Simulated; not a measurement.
# Zn3CdTe4: the cost of one run

Computed with an electronic-structure code (DFT PBE, scalar-relativistic, plane waves, PAW, unless a step's input says otherwise).

### 1 The starting structure

The structure is trigonal, space group P3m1 (No. 156). Conventional cell: a = 4.432 Å, b = 4.432 Å, c = 14.649 Å, α = 90.00°, β = 90.00°, γ = 120.00°. Zn (site symmetry 3m) has 4 Te at 2.68 to 2.70 Å in its first shell of neighbours. Around Zn (site symmetry 3m) lie 4 Te at 2.67 to 2.70 Å. Cd (site symmetry 3m) is surrounded by 4 Te at 2.80 to 2.85 Å. Te (site symmetry 3m) is surrounded by 3 Zn at 2.70 Å and 1 Cd at 2.85 Å. Te (site symmetry 3m) has 4 Zn at 2.68 to 2.70 Å in its first shell of neighbours. Around Te (site symmetry 3m) lie 1 Zn at 2.67 Å and 3 Cd at 2.80 Å.

Structure file:

```
Zn Cd Te
1.0
     4.43188    0.00000    0.00000
    -2.21594    3.83812    0.00000
     0.00000    0.00000   14.64923
Zn Cd Te
3 1 4
Direct
  0.33333 0.66667 0.50017
  0.66667 0.33333 0.25721
  0.66667 0.33333 0.74247
  0.33333 0.66667 0.00345
  0.33333 0.66667 0.19781
  0.33333 0.66667 0.68336
  0.66667 0.33333 0.44045
  0.66667 0.33333 0.92507
```

It is the end of an earlier relaxation with the same method, from a generated guess; it needn't be the stable form of this composition. At a tolerance of 0.02 Å it has space group P3m1 (No. 156); it has 31.15 Å³/atom, an uncorrected energy of -0.45 eV/atom over the elements.

### 2 Bands, states and charges

input.yaml reads:

```yaml
crystal:
  lattice:
    - [4.4318828717, 0.0, 0.0]
    - [-2.2159414359, 3.8381231535, 0.0]
    - [0.0, 0.0, 14.6492265164]
  atoms:
    - { symbol: Zn, position: [0.3333333333, 0.6666666667, 0.5001733799] }
    - { symbol: Zn, position: [0.6666666667, 0.3333333333, 0.257211329] }
    - { symbol: Zn, position: [0.6666666667, 0.3333333333, 0.7424747579] }
    - { symbol: Cd, position: [0.3333333333, 0.6666666667, 0.0034489619] }
    - { symbol: Te, position: [0.3333333333, 0.6666666667, 0.1978142826] }
    - { symbol: Te, position: [0.3333333333, 0.6666666667, 0.6833556376] }
    - { symbol: Te, position: [0.6666666667, 0.3333333333, 0.4404491014] }
    - { symbol: Te, position: [0.6666666667, 0.3333333333, 0.9250725497] }
basis:
  ecutwfc: 420
kpoints:
  mp_grid: { grid: [6, 6, 2] }
  band_path:
    path:
      - [[0.0, 0.0, 0.0], [0.5, 0.0, 0.0], [0.33333333, 0.33333333, 0.0], [0.0, 0.0, 0.0], [0.0, 0.0, 0.5], [0.5, 0.0, 0.5], [0.33333333, 0.33333333, 0.5], [0.0, 0.0, 0.5]]
      - [[0.5, 0.0, 0.5], [0.5, 0.0, 0.0]]
      - [[0.33333333, 0.33333333, 0.5], [0.33333333, 0.33333333, 0.0]]
    npoints: 14
hamiltonian:
  xc: pbe
scf:
  occupations: { method: gaussian, width: 0.02 }
  n_extra_bands: 20
output:
  forces: true
  stress: true
  eigenvalues: true
  populations: true
  dos: { projected: true, de: 0.02, nscf_kmesh: { grid: [9, 9, 3] } }
  bader: true
```

Started as:

```bash
$ dft run input.yaml --threads 1 --pin off --max-ram 2560MiB --backend cpu --events-out ev --progress --plain --runs-dir out
```

Q: Estimate wall time and peak memory on 1 thread of Intel Xeon 6975P-C (Granite Rapids), shared host.

About 3.1 min, with a peak of 1.4 GiB.
